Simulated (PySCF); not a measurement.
# ReH6: forces at shaken geometries

Aim: move all atoms of relaxed ReH6 at random and read energies and forces. The structure is generated, not taken from experiment.

The runs use PySCF 2.14.0; PBE0, Re def2-SVP with ECP60, H def2-SVP; scalar-relativistic core potentials, no spin–orbit coupling.

2 further runs of the same task are left out: 1 for a known fault of the program, 1 that didn't finish.

**1. Where the work starts**

7 atoms, charge 0, spin multiplicity 2.

Bond lengths: Re1–H2 1.676 Å, Re1–H3 1.676 Å, Re1–H4 1.676 Å, Re1–H5 1.676 Å, Re1–H6 1.676 Å, Re1–H7 1.676 Å. Angles: H2–Re1–H3 133.9°, H2–Re1–H4 85.3°, H2–Re1–H5 77.1°, H2–Re1–H6 134.0°, H2–Re1–H7 85.3°, H3–Re1–H4 77.1°, H3–Re1–H5 85.3°, H3–Re1–H6 85.3°, H3–Re1–H7 134.0°, H4–Re1–H5 134.0°, H4–Re1–H6 133.9°, H4–Re1–H7 85.3°, H5–Re1–H6 85.3°, H5–Re1–H7 133.9°, H6–Re1–H7 77.1°.

As a file:

```xyz
7

Re    0.0000    0.0000    0.0000
H     0.6032    0.3239    1.5293
H     0.3239    0.6032   -1.5293
H     1.5293   -0.6032   -0.3239
H    -0.6032    1.5293    0.3239
H    -1.5293   -0.3239   -0.6032
H    -0.3239   -1.5293    0.6032
```

Formal oxidation states: Re +6. An earlier session relaxed this geometry at PBE0, Re def2-SVP with ECP60, H def2-SVP (doublet, point group D3h).

Its energy there is -81.694120 Eh.

**2. Atoms moved at random, σ = 0.15 Å**

File run.py (the lines that set the calculation):

```python
mol = gto.M(atom='''
Re    -0.08916     0.01276     0.08455
H      0.59637     0.48882     1.76075
H      0.25476     0.59229    -1.77357
H      1.71303    -0.43365    -0.44083
H     -0.44765     1.50907     0.19071
H     -1.54198    -0.45651    -0.36295
H     -0.48538    -1.71278     0.54134''',
    basis={'Re': 'def2-SVP', 'H': 'def2-SVP'},
    ecp={'Re': 'def2-SVP'},
    charge=0, spin=1)
mf = dft.UKS(mol, xc='PBE0')
mf.grids.atom_grid = (50, 194)
mf = mf.density_fit()  # fitting sets: Re def2-universal-JKFIT, H def2-universal-JKFIT
mf.conv_tol = 1e-08; mf.max_cycle = 55
mf.kernel(dm0)  # dm0: the density of the relaxed state
```

Launch:

```
$ OMP_NUM_THREADS=2 python run.py
```

Log:

```text
init E= -81.5082615220714
  HOMO = -0.349504531551  LUMO = -0.237091553427  gap/eV = 3.05891
cycle= 1 E= -81.6112295200798  delta_E= -0.103  |g|= 0.163  |ddm|= 0.396
  HOMO = -0.248610741623  LUMO = -0.10456625702  gap/eV = 3.91965
cycle= 2 E= -81.5660353029552  delta_E= 0.0452  |g|= 0.333  |ddm|= 0.484
  HOMO = -0.275406926558  LUMO = -0.149808928105  gap/eV = 3.41770
cycle= 3 E= -81.6251745147098  delta_E= -0.0591  |g|= 0.0619  |ddm|= 0.341
  HOMO = -0.276126602436  LUMO = -0.145823269211  gap/eV = 3.54573
cycle= 4 E= -81.6272852595576  delta_E= -0.00211  |g|= 0.0116  |ddm|= 0.0668
  HOMO = -0.277827807886  LUMO = -0.147560268766  gap/eV = 3.54476
cycle= 5 E= -81.6274547377846  delta_E= -0.000169  |g|= 0.00313  |ddm|= 0.0245
  HOMO = -0.277617044233  LUMO = -0.147173285979  gap/eV = 3.54956
cycle= 6 E= -81.6274937945992  delta_E= -3.91e-05  |g|= 0.00229  |ddm|= 0.0147
  HOMO = -0.277476888887  LUMO = -0.146917759885  gap/eV = 3.55269
cycle= 7 E= -81.6275093858847  delta_E= -1.56e-05  |g|= 0.000931  |ddm|= 0.00953
  HOMO = -0.277351524676  LUMO = -0.146772672839  gap/eV = 3.55323
cycle= 8 E= -81.6275148664094  delta_E= -5.48e-06  |g|= 0.000483  |ddm|= 0.00672
  HOMO = -0.277298925424  LUMO = -0.146701008069  gap/eV = 3.55375
cycle= 9 E= -81.6275166828762  delta_E= -1.82e-06  |g|= 0.000262  |ddm|= 0.00433
  HOMO = -0.277271705129  LUMO = -0.146669911325  gap/eV = 3.55386
cycle= 10 E= -81.6275170634093  delta_E= -3.81e-07  |g|= 0.000197  |ddm|= 0.00149
  HOMO = -0.277242343871  LUMO = -0.146635510386  gap/eV = 3.55399
cycle= 11 E= -81.627517317152  delta_E= -2.54e-07  |g|= 7.84e-05  |ddm|= 0.00162
  HOMO = -0.277221379037  LUMO = -0.146619313926  gap/eV = 3.55386
cycle= 12 E= -81.6275173776323  delta_E= -6.05e-08  |g|= 3.3e-05  |ddm|= 0.000955
  HOMO = -0.277218818663  LUMO = -0.146614809957  gap/eV = 3.55392
cycle= 13 E= -81.6275173840085  delta_E= -6.38e-09  |g|= 1.52e-05  |ddm|= 0.000261
  HOMO = -0.277216265852  LUMO = -0.146611727426  gap/eV = 3.55393
Extra cycle  E= -81.6275173847525  delta_E= -7.44e-10  |g|= 1.71e-05  |ddm|= 6.6e-05
converged SCF energy = -81.6275173847525  <S^2> = 0.79702123  2S+1 = 2.0464811
```

Run time: 1.6 s. Hardware: 2 threads of Arm Neoverse V2, shared host.

It gives: E = -81.627517 Eh (+1.812 eV from the relaxed state), HOMO -7.54 eV, LUMO -4.51 eV (over both spins), ⟨S²⟩ = 0.797, Mulliken charge on Re1 +0.46 e, largest force component 6.704 eV/Å. 

```
atom      Fx      Fy  Fz (eV/Å)
 Re1   6.704  -2.977     -1.641
  H2  -0.873  -0.724     -1.731
  H3  -0.751  -0.303      2.507
  H4  -2.413   0.036      0.643
  H5  -1.643   2.512      0.430
  H6  -1.067  -0.194     -0.721
  H7   0.042   1.650      0.513
```

**3. Atoms moved at random, σ = 0.15 Å**

File run.py (the lines that set the calculation):

```python
mol = gto.M(atom='''
Re    -0.18730    -0.08317     0.21870
H      0.54237     0.49049     1.32009
H      0.33335     0.50907    -1.57087
H      1.66156    -0.62102    -0.28201
H     -0.49161     1.74876     0.25613
H     -1.51061    -0.26866    -0.46014
H     -0.34776    -1.77548     0.51809''',
    basis={'Re': 'def2-SVP', 'H': 'def2-SVP'},
    ecp={'Re': 'def2-SVP'},
    charge=0, spin=1)
mf = dft.UKS(mol, xc='PBE0')
mf.grids.atom_grid = (50, 194)
mf = mf.density_fit()  # fitting sets: Re def2-universal-JKFIT, H def2-universal-JKFIT
mf.conv_tol = 1e-08; mf.max_cycle = 55
mf.kernel(dm0)  # dm0: the density of the relaxed state
```

Launch:

```
$ OMP_NUM_THREADS=2 python run.py
```

Log:

```text
init E= -81.4754125180259
  HOMO = -0.36213816407  LUMO = -0.267084579565  gap/eV = 2.58654
cycle= 1 E= -81.5530321705065  delta_E= -0.0776  |g|= 0.22  |ddm|= 0.563
  HOMO = -0.221364430958  LUMO = -0.0908455375002  gap/eV = 3.55160
cycle= 2 E= -81.4464002726526  delta_E= 0.107  |g|= 0.489  |ddm|= 0.72
  HOMO = -0.275589144789  LUMO = -0.160020681262  gap/eV = 3.14478
cycle= 3 E= -81.5832672949381  delta_E= -0.137  |g|= 0.0568  |ddm|=  0.5
  HOMO = -0.277671584655  LUMO = -0.157711482899  gap/eV = 3.26428
cycle= 4 E= -81.5852629441106  delta_E= -0.002  |g|= 0.0174  |ddm|= 0.0719
  HOMO = -0.279376179545  LUMO = -0.157243217764  gap/eV = 3.32341
cycle= 5 E= -81.5859349635993  delta_E= -0.000672  |g|= 0.00741  |ddm|= 0.0556
  HOMO = -0.279060630245  LUMO = -0.15564702781  gap/eV = 3.35826
cycle= 6 E= -81.586253047309  delta_E= -0.000318  |g|= 0.00436  |ddm|= 0.0476
  HOMO = -0.278705221281  LUMO = -0.154552513193  gap/eV = 3.37837
cycle= 7 E= -81.5863811626413  delta_E= -0.000128  |g|= 0.00248  |ddm|= 0.0365
  HOMO = -0.278731681936  LUMO = -0.154080577515  gap/eV = 3.39193
cycle= 8 E= -81.5864161898043  delta_E= -3.5e-05  |g|= 0.00115  |ddm|= 0.0197
  HOMO = -0.278629213995  LUMO = -0.153822006416  gap/eV = 3.39618
cycle= 9 E= -81.5864264451431  delta_E= -1.03e-05  |g|= 0.000446  |ddm|= 0.0128
  HOMO = -0.278641241953  LUMO = -0.153705101506  gap/eV = 3.39969
cycle= 10 E= -81.5864283151539  delta_E= -1.87e-06  |g|= 0.000294  |ddm|= 0.00402
  HOMO = -0.278629828711  LUMO = -0.153624278166  gap/eV = 3.40157
cycle= 11 E= -81.5864292330288  delta_E= -9.18e-07  |g|= 0.000198  |ddm|= 0.003
  HOMO = -0.278607060302  LUMO = -0.153565132985  gap/eV = 3.40256
cycle= 12 E= -81.586429654962  delta_E= -4.22e-07  |g|= 0.000123  |ddm|= 0.0023
  HOMO = -0.278604234837  LUMO = -0.153536980408  gap/eV = 3.40325
cycle= 13 E= -81.5864297678033  delta_E= -1.13e-07  |g|= 8.06e-05  |ddm|= 0.00118
  HOMO = -0.278589128022  LUMO = -0.153501268434  gap/eV = 3.40381
cycle= 14 E= -81.5864298021625  delta_E= -3.44e-08  |g|= 3.96e-05  |ddm|= 0.000745
  HOMO = -0.278588964323  LUMO = -0.153496536583  gap/eV = 3.40394
cycle= 15 E= -81.5864298089442  delta_E= -6.78e-09  |g|= 2.05e-05  |ddm|= 0.00023
  HOMO = -0.278586245999  LUMO = -0.153488951721  gap/eV = 3.40407
Extra cycle  E= -81.586429810582  delta_E= -1.64e-09  |g|= 2.81e-05  |ddm|= 9.2e-05
converged SCF energy = -81.586429810582  <S^2> = 0.81427224  2S+1 = 2.0632714
```

Wall time 1.7 s (2 threads of Arm Neoverse V2, shared host).

Read off: E = -81.586430 Eh (+2.930 eV from the relaxed state), HOMO -7.58 eV, LUMO -4.76 eV (over both spins), ⟨S²⟩ = 0.814, Mulliken charge on Re1 +0.47 e, largest force component 8.654 eV/Å. 

```
atom      Fx      Fy  Fz (eV/Å)
 Re1   7.796  -2.609     -8.654
  H2   1.178   3.326      5.395
  H3  -1.010  -0.465      2.706
  H4  -2.635   0.168      0.517
  H5  -0.580  -1.511      0.242
  H6  -4.395   0.805     -0.875
  H7  -0.353   0.286      0.669
```

**4. Atoms moved at random, σ = 0.15 Å**

File run.py (the lines that set the calculation):

```python
mol = gto.M(atom='''
Re    -0.11650     0.18393     0.07903
H      0.60278     0.32922     1.31613
H      0.29442     0.45889    -1.51788
H      1.46003    -0.55876    -0.39418
H     -0.60517     1.64260     0.36483
H     -1.37509    -0.36937    -0.52587
H     -0.26046    -1.68650     0.67794''',
    basis={'Re': 'def2-SVP', 'H': 'def2-SVP'},
    ecp={'Re': 'def2-SVP'},
    charge=0, spin=1)
mf = dft.UKS(mol, xc='PBE0')
mf.grids.atom_grid = (50, 194)
mf = mf.density_fit()  # fitting sets: Re def2-universal-JKFIT, H def2-universal-JKFIT
mf.conv_tol = 1e-08; mf.max_cycle = 55
mf.kernel(dm0)  # dm0: the density of the relaxed state
```

Launch:

```
$ OMP_NUM_THREADS=2 python run.py
```

Log:

```text
init E= -81.6228098045468
  HOMO = -0.295010513892  LUMO = -0.188923826585  gap/eV = 2.88677
cycle= 1 E= -81.6140332740409  delta_E= 0.00878  |g|= 0.125  |ddm|= 0.472
  HOMO = -0.249272765929  LUMO = -0.117568442097  gap/eV = 3.58386
cycle= 2 E= -81.6058427095758  delta_E= 0.00819  |g|= 0.193  |ddm|= 0.323
  HOMO = -0.270083255039  LUMO = -0.147453483773  gap/eV = 3.33693
cycle= 3 E= -81.6241687938382  delta_E= -0.0183  |g|= 0.0516  |ddm|= 0.216
  HOMO = -0.268265986419  LUMO = -0.141378494002  gap/eV = 3.45278
cycle= 4 E= -81.625870639392  delta_E= -0.0017  |g|= 0.0125  |ddm|= 0.0586
  HOMO = -0.269600366618  LUMO = -0.140188218148  gap/eV = 3.52148
cycle= 5 E= -81.6264812341368  delta_E= -0.000611  |g|= 0.00642  |ddm|= 0.0618
  HOMO = -0.269585860035  LUMO = -0.138756155637  gap/eV = 3.56006
cycle= 6 E= -81.6266813445249  delta_E= -0.0002  |g|= 0.00294  |ddm|= 0.044
  HOMO = -0.269449137332  LUMO = -0.138520956312  gap/eV = 3.56274
cycle= 7 E= -81.6267108354811  delta_E= -2.95e-05  |g|= 0.00175  |ddm|= 0.014
  HOMO = -0.269472473346  LUMO = -0.138499205693  gap/eV = 3.56396
cycle= 8 E= -81.6267249176986  delta_E= -1.41e-05  |g|= 0.00072  |ddm|= 0.0123
  HOMO = -0.269597462956  LUMO = -0.138495952645  gap/eV = 3.56745
cycle= 9 E= -81.6267278592239  delta_E= -2.94e-06  |g|= 0.000346  |ddm|= 0.00525
  HOMO = -0.269672454924  LUMO = -0.138519956707  gap/eV = 3.56884
cycle= 10 E= -81.6267287344318  delta_E= -8.75e-07  |g|= 0.000171  |ddm|= 0.00264
  HOMO = -0.269696120731  LUMO = -0.138543088161  gap/eV = 3.56886
cycle= 11 E= -81.6267289713253  delta_E= -2.37e-07  |g|= 9.01e-05  |ddm|= 0.00153
  HOMO = -0.269708006238  LUMO = -0.138556146263  gap/eV = 3.56882
cycle= 12 E= -81.6267290115225  delta_E= -4.02e-08  |g|= 5.63e-05  |ddm|= 0.000614
  HOMO = -0.269711945008  LUMO = -0.138562766855  gap/eV = 3.56875
cycle= 13 E= -81.6267290194806  delta_E= -7.96e-09  |g|= 2.39e-05  |ddm|= 0.00025
  HOMO = -0.269708313247  LUMO = -0.138558370092  gap/eV = 3.56877
Extra cycle  E= -81.6267290200607  delta_E= -5.8e-10  |g|= 3.5e-05  |ddm|= 8.18e-05
converged SCF energy = -81.6267290200607  <S^2> = 0.76176759  2S+1 = 2.0117332
```

It took 1.6 s on 2 threads of Arm Neoverse V2, shared host.

Result: E = -81.626729 Eh (+1.834 eV from the relaxed state), HOMO -7.34 eV, LUMO -4.03 eV (over both spins), ⟨S²⟩ = 0.762, Mulliken charge on Re1 +0.56 e, largest force component 7.226 eV/Å. 

```
atom      Fx      Fy  Fz (eV/Å)
 Re1   2.551  -3.461     -7.226
  H2   2.764  -0.438      5.712
  H3   0.389   0.432      0.337
  H4  -1.386   0.768      0.932
  H5  -0.766   2.259      0.638
  H6  -3.791  -1.945     -0.185
  H7   0.239   2.384     -0.207
```

**5. The displacements side by side**

| σ (Å) | energy rise (eV) | harmonic estimate −½ F·u (eV) | largest force component (eV/Å) |
| --- | --- | --- | --- |
| 0.15 | 1.812 | 1.599 | 6.70 |
| 0.15 | 2.930 | 2.442 | 8.65 |
| 0.15 | 1.834 | 1.666 | 7.23 |

Every displacement raises the energy. For a harmonic well the rise equals −½ F·u; the two differ by at most 17 % here (a move with σ = 0.15 Å), from anharmonicity, the grid and the small forces left at the relaxed point. The bases are small and lack diffuse functions. Spin–orbit coupling is left out for this open shell, where it can reorder the states. Open shells may have lower solutions than the one found.
